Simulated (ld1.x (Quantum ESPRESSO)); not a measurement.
# Potentials for Tl that differ in a few settings

Aim: generate and test one potential in full, then change a few of its settings and see what happens to hardness, ghosts and transferability.

Program: ld1.x (Quantum ESPRESSO) 7.5. Reference atom: PBE, scalar-relativistic, spherical and spin-unpolarised. All values are calculated.

1 further run of the same task is left out (it didn't finish).

## (1) Starting point

Typed settings, in words:

* element: thallium (Tl, Z = 81)
* type: norm-conserving Troullier–Martins (Kleinman–Bylander form)
* frozen core: [Xe] 4f14 5d10
* valence charge: 3
* reference configuration: 6s2 6p1
* partial waves: 6s (bound): rc 2.74 bohr; 6p (bound): rc 2.45 bohr
* local potential: all-electron potential smoothed inside 2.20 bohr (lloc = -2)
* core correction: not asked for

The nodes and maxima of the atom's own shells, from an earlier all-electron run, set the scale for the radii.

All-electron outer shells of the reference configuration (PBE, scalar-relativistic, ld1.x):

```
shell  level (eV)  outermost node (bohr)  outermost maximum (bohr)
   5p      -76.10                   0.50                      0.91
   5d      -15.49                   0.53                      1.11
   6s       -9.55                   1.04                      2.08
   6p       -2.37                   1.23                      2.91
```

## (2) Generation of the first potential

Tl.in reads:

```
 &input
   title='Tl', zed=81., rel=1, dft='PBE', iswitch=3,
   config='[Xe] 4f14 5d10 6s2 6p1',
   nld=2, rlderiv=3.00, eminld=-3.0, emaxld=5.0, deld=0.02
 /
 &inputp
   pseudotype=2, tm=.true., lloc=-2, rcloc=2.20,
   nlcc=.false.,
   file_pseudopw='Tl.UPF', file_wfcaegen='ae.wfc', file_wfcncgen='nc.wfc', file_beta='beta', file_chi='chi'
 /
2
6S  1  0   2.00   0.00  2.74  2.74  0.0
6P  2  1   1.00   0.00  2.45  2.45  0.0
 &test
   configts(1)='6s2 6p1'
 /
```

Launch:

```bash
$ ld1.x < Tl.in > Tl.out
```

Output in Tl.out (without the banner and most projector matrices):

```text
     Program LD1 v.7.5
     --------------------------- All-electron run ----------------------------

     Tl
     scalar relativistic calculation

     atomic number is 81.00
     dft =PBE   lsd =0 sic =0 latt =0  beta=0.20 tr2=1.0E-14
     Exchange-correlation= PBE
                           (   1   4   3   4   0   0   0)
     mesh =1281 r(mesh) = 100.03807 a.u. xmin = -7.00 dx = 0.01250
     1 Ry =  13.60569312 eV, c = 137.03599908

     n l     nl                  e(Ry)          e(Ha)          e(eV)
     1 0     1S 1( 2.00)     -6294.3326     -3147.1663    -85638.7575
     2 0     2S 1( 2.00)     -1120.6766      -560.3383    -15247.5817
     2 1     2P 1( 6.00)      -963.6756      -481.8378    -13111.4741
     3 0     3S 1( 2.00)      -267.4966      -133.7483     -3639.4772
     3 1     3P 1( 6.00)      -222.3208      -111.1604     -3024.8283
     4 0     4S 1( 2.00)       -59.7044       -29.8522      -812.3193
     4 1     4P 1( 6.00)       -44.9000       -22.4500      -610.8951
     3 2     3D 1(10.00)      -175.5770       -87.7885     -2388.8473
     5 0     5S 1( 2.00)        -9.6283        -4.8142      -131.0001
     5 1     5P 1( 6.00)        -5.5930        -2.7965       -76.0966
     4 2     4D 1(10.00)       -27.5636       -13.7818      -375.0225
     4 3     4F 1(14.00)        -8.3807        -4.1904      -114.0254
     5 2     5D 1(10.00)        -1.1382        -0.5691       -15.4857
     6 0     6S 1( 2.00)        -0.7016        -0.3508        -9.5458
     6 1     6P 1( 1.00)        -0.1742        -0.0871        -2.3703

     final scf error:  7.8E-15 reached in  26 iterations

     Etot =  -40491.900530 Ry,  -20245.950265 Ha, -550920.372580 eV

     Ekin =   45624.297902 Ry,   22812.148951 Ha,  620750.196201 eV
     Encl = -101000.877865 Ry,  -50500.438932 Ha,-1374186.949381 eV
     Eh   =   15641.308833 Ry,    7820.654417 Ha,  212810.848030 eV
     Exc  =    -756.629401 Ry,    -378.314700 Ha,  -10294.467431 eV

     normalization and overlap integrals

     s(1S/1S) =  1.000000  <r> =   0.0163  <r2> =    0.0004  r(max) =   0.0100
     s(2S/2S) =  1.000000  <r> =   0.0687  <r2> =    0.0056  r(max) =   0.0582
     s(2P/2P) =  1.000000  <r> =   0.0623  <r2> =    0.0048  r(max) =   0.0482
     s(3S/3S) =  1.000000  <r> =   0.1775  <r2> =    0.0361  r(max) =   0.1642
     s(3P/3P) =  1.000000  <r> =   0.1793  <r2> =    0.0373  r(max) =   0.1642
     s(4S/4S) =  1.000000  <r> =   0.3916  <r2> =    0.1730  r(max) =   0.3699
     s(4P/4P) =  1.000000  <r> =   0.4176  <r2> =    0.1981  r(max) =   0.3889
     s(3D/3D) =  1.000000  <r> =   0.1624  <r2> =    0.0309  r(max) =   0.1327
     s(5S/5S) =  1.000000  <r> =   0.8770  <r2> =    0.8622  r(max) =   0.8030
     s(5P/5P) =  1.000000  <r> =   1.0076  <r2> =    1.1466  r(max) =   0.9099
     s(4D/4D) =  1.000000  <r> =   0.4398  <r2> =    0.2233  r(max) =   0.3938
     s(4F/4F) =  1.000000  <r> =   0.4677  <r2> =    0.2629  r(max) =   0.3563
     s(5D/5D) =  1.000000  <r> =   1.3903  <r2> =    2.2762  r(max) =   1.1113
     s(6S/6S) =  1.000000  <r> =   2.4783  <r2> =    7.0215  r(max) =   2.0762
     s(6P/6P) =  1.000000  <r> =   3.8559  <r2> =   17.6756  r(max) =   2.9097

     ------------------------ End of All-electron run ------------------------

     --------------------- Generating NC pseudopotential ---------------------

      Generating local potential from pseudized AE potential:
      Matching radius rcloc =   2.2000
      Enforcing V''(0)=0 (lloc=-2)

      Local pseudo, rcloc= 2.183 Estimated cut-off energy=     6.84 Ry

      Wfc   6S  rcut= 2.733  Using Troullier-Martins method

      Wfc   6P  rcut= 2.473  Using Troullier-Martins method

     ------------------- End of pseudopotential generation -------------------

     [... the all-electron block is printed once more ...]


     Computing logarithmic derivative in   3.00213
     Computing logarithmic derivative in   3.00213
     Computing the partial wave expansion
     R is outside the sphere for l=    0 j= 0.00
     R is outside the sphere for l=    1 j= 0.00

     ---------------------- Testing the pseudopotential ----------------------

     Tl
     scalar relativistic calculation

     atomic number is 81.00   valence charge is  3.00
     dft =PBE   lsd =0 sic =0 latt =0  beta=0.20 tr2=1.0E-14
     mesh =1281 r(mesh) = 100.03807 xmin = -7.00 dx = 0.01250

     n l     nl             e AE (Ry)        e PS (Ry)    De AE-PS (Ry)
     1 0     6S   1( 2.00)       -0.70160       -0.70160        0.00000
     2 1     6P   1( 1.00)       -0.17421       -0.17421       -0.00000

     eps = 6.3E-15  iter =  4

     Etot =  -40491.900530 Ry,  -20245.950265 Ha, -550920.372580 eV
     Etotps =    -4.049057 Ry,      -2.024529 Ha,     -55.090230 eV

     Ekin =       1.216315 Ry,       0.608157 Ha,      16.548802 eV
     Encl =      -8.042042 Ry,      -4.021021 Ha,    -109.417562 eV
     Ehrt =       2.811226 Ry,       1.405613 Ha,      38.248677 eV
     Ecxc =      -1.175788 Ry,      -0.587894 Ha,     -15.997413 eV
     Epseu=       1.141233 Ry,       0.570616 Ha,      15.527265 eV

     ---------------------- End of pseudopotential test ----------------------
```

Wall time 1.3 s (1 thread, shared host). This counts the later configuration tests of the new file too.

Partial waves on a coarse radial grid (AE all-electron, PS pseudo):

```csv
r (bohr),6p AE,6p PS
0.137,-0.0947,0.0018
0.274,0.1142,0.0071
0.411,0.0873,0.0162
0.548,-0.0810,0.0293
0.685,-0.1979,0.0468
0.822,-0.2231,0.0690
0.959,-0.1785,0.0964
1.096,-0.0949,0.1293
1.233,0.0035,0.1676
1.370,0.1022,0.2109
1.507,0.1932,0.2580
1.644,0.2731,0.3073
1.781,0.3408,0.3562
1.918,0.3968,0.4023
2.055,0.4418,0.4432
2.192,0.4770,0.4772
2.329,0.5036,0.5037
2.466,0.5229,0.5229
2.603,0.5359,0.5359
2.740,0.5434,0.5434
2.877,0.5465,0.5465
3.014,0.5458,0.5458
3.151,0.5419,0.5419
3.288,0.5355,0.5355
3.425,0.5270,0.5270
3.562,0.5167,0.5167
```

## (3) Testing the new file in other configurations

Tl.test.in reads:

```
 &input
   title='Tl', zed=81., rel=1, dft='PBE', iswitch=2,
   config='[Xe] 4f14 5d10 6s2 6p1'
 /
 &test
   file_pseudo='Tl.UPF', nconf=8,
   configts(1)='6s2 6p1',
   configts(2)='6s2 6p0',
   configts(3)='6s1 6p0',
   configts(4)='6s2 6p0.5',
   configts(5)='6s2 6p1.3',
   configts(6)='6s1 6p1',
   configts(7)='6s1 6p2',
   configts(8)='6s0 6p3'
 /
```

Launch:

```bash
$ ld1.x < Tl.test.in > Tl.test.out
```

Tl.test.out, the pseudopotential blocks:

```text
     ---------------------- Testing the pseudopotential ----------------------

     Tl
     scalar relativistic calculation

     atomic number is 81.00   valence charge is  3.00
     dft =PBE   lsd =0 sic =0 latt =0  beta=0.20 tr2=1.0E-14
     mesh =1281 r(mesh) = 100.03807 xmin = -7.00 dx = 0.01250

     n l     nl             e AE (Ry)        e PS (Ry)    De AE-PS (Ry)
     1 0     6S   1( 2.00)       -0.70160       -0.70160        0.00000
     2 1     6P   1( 1.00)       -0.17421       -0.17421       -0.00000

     eps = 4.3E-15  iter =  3

     Etot =  -40491.900530 Ry,  -20245.950265 Ha, -550920.372581 eV
     Etotps =    -4.049057 Ry,      -2.024528 Ha,     -55.090227 eV

     Ekin =       1.216315 Ry,       0.608157 Ha,      16.548807 eV
     Encl =      -8.042042 Ry,      -4.021021 Ha,    -109.417562 eV
     Ehrt =       2.811226 Ry,       1.405613 Ha,      38.248677 eV
     Ecxc =      -1.175788 Ry,      -0.587894 Ha,     -15.997413 eV
     Epseu=       1.141233 Ry,       0.570616 Ha,      15.527265 eV

     ---------------------- End of pseudopotential test ----------------------

     ---------------------- Testing the pseudopotential ----------------------

     Tl
     [...]
     n l     nl             e AE (Ry)        e PS (Ry)    De AE-PS (Ry)
     1 0     6S   1( 2.00)       -1.19866       -1.19693       -0.00173
     2 1     6P   1( 0.00)       -0.60196       -0.59247       -0.00949  !

     eps = 6.6E-15  iter = 15

     Etot =  -40491.520765 Ry,  -20245.760383 Ha, -550915.205618 eV
     Etotps =    -3.672870 Ry,      -1.836435 Ha,     -49.971946 eV
     dEtot_ae =       0.379765 Ry
     dEtot_ps =       0.376187 Ry,   Delta E=       0.003578 Ry

     [...]
     ---------------------- End of pseudopotential test ----------------------

     ---------------------- Testing the pseudopotential ----------------------

     Tl
     [...]
     n l     nl             e AE (Ry)        e PS (Ry)    De AE-PS (Ry)
     1 0     6S   1( 1.00)       -1.86485       -1.85186       -0.01299  !
     2 1     6P   1( 0.00)       -1.17805       -1.15302       -0.02503  !

     eps = 5.3E-15  iter =  9

     Etot =  -40489.993497 Ry,  -20244.996748 Ha, -550894.426070 eV
     Etotps =    -2.149534 Ry,      -1.074767 Ha,     -29.245900 eV
     dEtot_ae =       1.907033 Ry
     dEtot_ps =       1.899523 Ry,   Delta E=       0.007510 Ry

     [...]
     ---------------------- End of pseudopotential test ----------------------

     ---------------------- Testing the pseudopotential ----------------------

     Tl
     [...]
     n l     nl             e AE (Ry)        e PS (Ry)    De AE-PS (Ry)
     1 0     6S   1( 2.00)       -0.93669       -0.93655       -0.00015
     2 1     6P   1( 0.50)       -0.37588       -0.37259       -0.00330

     eps = 9.5E-15  iter =  9

     Etot =  -40491.764317 Ry,  -20245.882159 Ha, -550918.519309 eV
     Etotps =    -3.913502 Ry,      -1.956751 Ha,     -53.245910 eV
     dEtot_ae =       0.136213 Ry
     dEtot_ps =       0.135555 Ry,   Delta E=       0.000658 Ry

     [...]
     ---------------------- End of pseudopotential test ----------------------

     ---------------------- Testing the pseudopotential ----------------------

     Tl
     [...]
     n l     nl             e AE (Ry)        e PS (Ry)    De AE-PS (Ry)
     1 0     6S   1( 2.00)       -0.57967       -0.57935       -0.00033
     2 1     6P   1( 1.30)       -0.07037       -0.07120        0.00083

     eps = 6.9E-15  iter = 16

     Etot =  -40491.936806 Ry,  -20245.968403 Ha, -550920.866143 eV
     Etotps =    -4.085492 Ry,      -2.042746 Ha,     -55.585952 eV
     dEtot_ae =      -0.036276 Ry
     dEtot_ps =      -0.036435 Ry,   Delta E=       0.000159 Ry

     [...]
     ---------------------- End of pseudopotential test ----------------------

     ---------------------- Testing the pseudopotential ----------------------

     Tl
     [...]
     n l     nl             e AE (Ry)        e PS (Ry)    De AE-PS (Ry)
     1 0     6S   1( 1.00)       -1.29043       -1.29080        0.00037
     2 1     6P   1( 1.00)       -0.66987       -0.67009        0.00022

     eps = 9.1E-15  iter = 13

     Etot =  -40490.912387 Ry,  -20245.456194 Ha, -550906.928209 eV
     Etotps =    -3.059656 Ry,      -1.529828 Ha,     -41.628743 eV
     dEtot_ae =       0.988143 Ry
     dEtot_ps =       0.989401 Ry,   Delta E=      -0.001258 Ry

     [...]
     ---------------------- End of pseudopotential test ----------------------

     ---------------------- Testing the pseudopotential ----------------------

     Tl
     [...]
     n l     nl             e AE (Ry)        e PS (Ry)    De AE-PS (Ry)
     1 0     6S   1( 1.00)       -0.79315       -0.79230       -0.00085
     2 1     6P   1( 2.00)       -0.23323       -0.23695        0.00372

     eps = 3.5E-16  iter = 13

     Etot =  -40491.356445 Ry,  -20245.678222 Ha, -550912.969924 eV
     Etotps =    -3.506683 Ry,      -1.753341 Ha,     -47.710847 eV
     dEtot_ae =       0.544085 Ry
     dEtot_ps =       0.542374 Ry,   Delta E=       0.001711 Ry

     [...]
     ---------------------- End of pseudopotential test ----------------------

     ---------------------- Testing the pseudopotential ----------------------

     Tl
     [...]
     n l     nl             e AE (Ry)        e PS (Ry)    De AE-PS (Ry)
     1 0     6S   1( 0.00)       -0.87242       -0.86052       -0.01190  !
     2 1     6P   1( 3.00)       -0.28501       -0.28968        0.00467

     eps = 4.9E-16  iter =  9

     Etot =  -40490.782601 Ry,  -20245.391300 Ha, -550905.162378 eV
     Etotps =    -2.942623 Ry,      -1.471311 Ha,     -40.036422 eV
     dEtot_ae =       1.117929 Ry
     dEtot_ps =       1.106434 Ry,   Delta E=       0.011495 Ry

     [...]
     ---------------------- End of pseudopotential test ----------------------
```

Excitation and ionisation energies from 6s2 6p1, with the error of the potential.

```tsv
valence configuration	charge	ΔE all-electron (eV)	error AE − PS (meV)
6s2 6p0	+1	5.167	+49
6s1 6p0	+2	25.947	+102
6s2 6p0.5	+0.5	1.853	+9.0
6s2 6p1.3	-0.3	-0.494	+2.2
6s1 6p1	+1	13.444	-17
6s1 6p2	0	7.403	+23
6s0 6p3	0	15.210	+156
```

## (4) Logarithmic derivatives

Taken from the files of the generation run. The phase is arctan(r·u′/u) with u = r·R, unwrapped, with energies in Ry. A pole is an energy at which the radial function vanishes at the test radius. The pseudo phase is shifted by a multiple of π to meet the all-electron one at the reference energy. Levels narrower than the energy grid can be missing from the poles. The last column is the largest difference on the grid between −1 and +1 Ry.

| channel | radius (bohr) | reference (Ry) | poles AE | poles PS | window around the reference with phases within 0.05 rad (Ry) | largest difference near zero (rad) |
| --- | --- | --- | --- | --- | --- | --- |
| s | 3.00 | -0.70 | 0.08 | 0.05, 2.41 | below 0.9 | 0.038 |
| p | 3.00 | -0.17 | 1.41 | 1.29, 4.46 | below 1.9 | 0.012 |

Phases (rad) along the scan:

```csv
E (Ry),s AE,s PS,p AE,p PS
-3.00,1.338,1.337,1.358,1.357
-2.52,1.302,1.300,1.334,1.332
-2.04,1.239,1.237,1.298,1.296
-1.56,1.097,1.094,1.241,1.239
-1.08,0.481,0.475,1.134,1.132
-0.60,-1.169,-1.169,0.853,0.851
-0.12,-1.512,-1.516,-0.251,-0.252
0.36,-1.631,-1.644,-1.202,-1.209
0.84,-1.710,-1.748,-1.448,-1.460
1.32,-1.791,-1.941,-1.556,-1.576
1.80,-1.910,-3.757,-1.625,-1.664
2.28,-2.164,-4.657,-1.684,-1.776
2.76,-2.979,-4.822,-1.751,-2.103
3.24,-4.048,-4.975,-1.848,-4.075
3.72,-4.390,-5.319,-2.045,-4.556
4.20,-4.523,-6.642,-2.680,-4.674
4.68,-4.594,-7.433,-3.929,-4.741
```

## (5) Cutoff and ghost test in a Bessel basis

This step uses the generator's waves and projectors in a separate script. Basis: spherical Bessel functions vanishing at 20 bohr, q² up to the cutoff; potential fixed at the reference.

All-electron valence levels (Ry): 6s -0.7016, 6p -0.1742. The lowest levels of each channel (Ry) by cutoff; the last column sums, over occupied levels, occupation times the distance from the level at 400 Ry. A positive value at high cutoff is not a bound level.

```csv
cutoff (Ry),s #1,p #1,d #1,f #1,Σ f·Δε (mRy)
8,-0.6971,-0.1722,0.0333,0.0972,11.0
10,-0.6980,-0.1736,0.0330,0.0972,7.9
12,-0.6982,-0.1739,0.0328,0.0972,7.1
15,-0.6993,-0.1740,0.0328,0.0972,4.9
18,-0.7010,-0.1740,0.0328,0.0972,1.4
21,-0.7014,-0.1741,0.0328,0.0972,0.5
25,-0.7014,-0.1742,0.0328,0.0972,0.4
30,-0.7015,-0.1742,0.0328,0.0972,0.3
400,-0.7016,-0.1742,0.0328,0.0972,0.0
```

The sum stays within 10 mRy from 10 Ry and within 1 mRy from 21 Ry. The sum leaves out empty levels, which can need more. Ghost test: no level below the all-electron spectrum of its channel (s, p, d, f tested).

## (6) Variant: waves 6s (bound): rc 2.20 bohr; local potential all-electron potential smoothed inside …

In full, the change is: waves 6s (bound): rc 2.20 bohr; local potential all-electron potential smoothed inside 1.14 bohr (lloc = -2).

Tl.in reads:

```
 &input
   title='Tl', zed=81., rel=1, dft='PBE', iswitch=3,
   config='[Xe] 4f14 5d10 6s2 6p1',
   nld=2, rlderiv=2.65, eminld=-3.0, emaxld=5.0, deld=0.02
 /
 &inputp
   pseudotype=2, tm=.true., lloc=-2, rcloc=1.14,
   nlcc=.false.,
   file_pseudopw='Tl.UPF', file_wfcaegen='ae.wfc', file_wfcncgen='nc.wfc', file_beta='beta', file_chi='chi'
 /
2
6S  1  0   2.00   0.00  2.20  2.20  0.0
6P  2  1   1.00   0.00  2.45  2.45  0.0
 &test
   configts(1)='6s2 6p1'
 /
```

Launch:

```bash
$ ld1.x < Tl.in > Tl.out
```

What the program wrote to Tl.out (without the banner and most projector matrices):

```text
     Program LD1 v.7.5
     [... all-electron run as in step 2 ...]


     --------------------- Generating NC pseudopotential ---------------------

      Generating local potential from pseudized AE potential:
      Matching radius rcloc =   1.1400
      Enforcing V''(0)=0 (lloc=-2)

      Local pseudo, rcloc= 1.139 Estimated cut-off energy=    24.47 Ry

      Wfc   6S  rcut= 2.183  Using Troullier-Martins method

      Wfc   6P  rcut= 2.473  Using Troullier-Martins method

     ------------------- End of pseudopotential generation -------------------

     [... all-electron run as in step 2 ...]


     Computing logarithmic derivative in   2.64937
     Computing logarithmic derivative in   2.64937
     Computing the partial wave expansion
     R is outside the sphere for l=    0 j= 0.00
     R is outside the sphere for l=    1 j= 0.00

     ---------------------- Testing the pseudopotential ----------------------

     Tl
     scalar relativistic calculation

     atomic number is 81.00   valence charge is  3.00
     dft =PBE   lsd =0 sic =0 latt =0  beta=0.20 tr2=1.0E-14
     mesh =1281 r(mesh) = 100.03807 xmin = -7.00 dx = 0.01250

     n l     nl             e AE (Ry)        e PS (Ry)    De AE-PS (Ry)
     1 0     6S   1( 2.00)       -0.70160       -0.70161        0.00000
     2 1     6P   1( 1.00)       -0.17421       -0.17421       -0.00000

     eps = 2.5E-15  iter =  6

     Etot =  -40491.900530 Ry,  -20245.950265 Ha, -550920.372580 eV
     Etotps =    -4.042133 Ry,      -2.021066 Ha,     -54.996015 eV

     Ekin =       1.350158 Ry,       0.675079 Ha,      18.369836 eV
     Encl =      -8.941400 Ry,      -4.470700 Ha,    -121.653950 eV
     Ehrt =       2.805040 Ry,       1.402520 Ha,      38.164515 eV
     Ecxc =      -1.185717 Ry,      -0.592859 Ha,     -16.132508 eV
     Epseu=       1.929787 Ry,       0.964894 Ha,      26.256091 eV

     ---------------------- End of pseudopotential test ----------------------
```

It took 1.3 s on 1 thread, shared host. (Generation and the later configuration tests together.)

The test run was repeated on this file; only its results are given.

The tests as a table, with energies relative to 6s2 6p1. A star marks tests that logged a warning.

| valence configuration | charge | ΔE all-electron (eV) | error AE − PS (meV) |
| --- | --- | --- | --- |
| 6s2 6p0 | +1 | 5.167 | +48 |
| 6s1 6p0 * | +2 | 25.947 | +106 |
| 6s2 6p0.5 | +0.5 | 1.853 | +8.7 |
| 6s2 6p1.3 | -0.3 | -0.494 | +2.1 |
| 6s1 6p1 | +1 | 13.444 | -11 |
| 6s1 6p2 | 0 | 7.403 | +33 |
| 6s0 6p3 | 0 | 15.210 | +185 |

With this change the loose cutoff goes from 10 Ry to 18 Ry, the largest test error goes from +156 to +185 meV and a bound ghost appears (s, p, d).

[end of part 1 of 2]
